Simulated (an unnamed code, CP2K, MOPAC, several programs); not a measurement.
Energy against volume for Mg2TeS, ordered on the rocksalt lattice (P4/mmm) with 4 atoms a cell, at fixed shape and fractional coordinates, computed by several methods (PBE and r2SCAN, where shown, with plane waves in the unnamed code); the cell shown is that of r2SCAN. With free coordinates or axes held, a curve is too stiff, and on another method's shape its minimum isn't the method's own volume. Space group P4/mmm (No. 123), tetragonal; a = 3.988 Å, c = 5.592 Å in the conventional setting, 22.23 Å³ an atom. S has 6 Mg at 2.80–2.82 Å; Mg has 2 S at 2.80 Å and 4 Te at 2.82 Å; Te has 6 Mg at 2.80–2.82 Å; Mg has 2 Te at 2.80 Å and 4 S at 2.82 Å. No spin polarisation. The prototype was imposed, so other structures may be more stable. Energies count from each curve's lowest point; fits are third-order Birch-Murnaghan.

```cif
data_structure
_symmetry_space_group_name_H-M 'P4/mmm'
_symmetry_Int_Tables_number 123
_cell_length_a 3.9881
_cell_length_b 3.9881
_cell_length_c 5.5918
_cell_angle_alpha 90.000
_cell_angle_beta 90.000
_cell_angle_gamma 90.000
_cell_volume 88.94
loop_
_atom_site_label
_atom_site_type_symbol
_atom_site_symmetry_multiplicity
_atom_site_Wyckoff_symbol
_atom_site_fract_x
_atom_site_fract_y
_atom_site_fract_z
_atom_site_occupancy
S1 S 1 a 0.00000 0.00000 0.00000 1
Mg1 Mg 1 b 0.00000 0.00000 0.50000 1
Te1 Te 1 d 0.50000 0.50000 0.50000 1
Mg2 Mg 1 c 0.50000 0.50000 0.00000 1
```

PBE/SZV (CP2K), on the shape of the cell shown:
```
V (Å³/atom)  E (meV/atom)
     19.566        282.52
     20.900        159.40
     22.234         76.54
     23.569         31.61
     24.903          0.00
```
This method gives a far smaller gap than DFT, or none.
The lowest point is an end point, so the minimum isn't bracketed.

PM7 (MOPAC), on the shape of the cell shown, as a cluster of 72 atoms at the zone centre:

| V (Å³/atom) | E (meV/atom) |
| --- | --- |
| 19.566 | 0.00 |
| 20.900 | 66.68 |
| 22.234 | 207.52 |
| 23.569 | 402.14 |
| 24.903 | 621.89 |

The lowest point is an end point, so the minimum isn't bracketed.

light PBE (260 eV, its own mesh), on the shape of the cell shown:
```
V (Å³/atom)  E (meV/atom)
     20.456         77.50
     21.345         27.29
     22.234          3.98
     23.124          6.75
     24.013          0.00
     24.903         10.20
```
The points scatter about a smooth fit, as a low cutoff and a light mesh can make them, so no fit is quoted.

PBE, on the shape of its own relaxed cell:
```csv
V (Å³/atom),E (meV/atom)
21.204,15.81
21.881,3.75
22.557,0.00
23.234,3.35
23.911,12.80
```
V₀ = 22.56 Å³ an atom and B₀ = 56 GPa.

PBE/DZVP (CP2K), on the shape of the cell shown:
```csv
V (Å³/atom),E (meV/atom)
19.566,121.46
20.900,38.75
22.234,0.00
23.569,2.82
24.903,20.32
```
The points scatter about a smooth fit, so no fit is quoted.

No spin-orbit coupling is included; it can move band edges with weight on the heavy atoms by tenths of an eV.

Wall times, where recorded: PBE single point in the unnamed code (11 runs, 4 atoms), 0.38 to 1.4 s each on 2 threads. They ran on Intel Xeon Platinum 8488C (Sapphire Rapids). Each time covers all that its run computed. The hosts were shared, so the times are rough. The unnamed code was a development build.
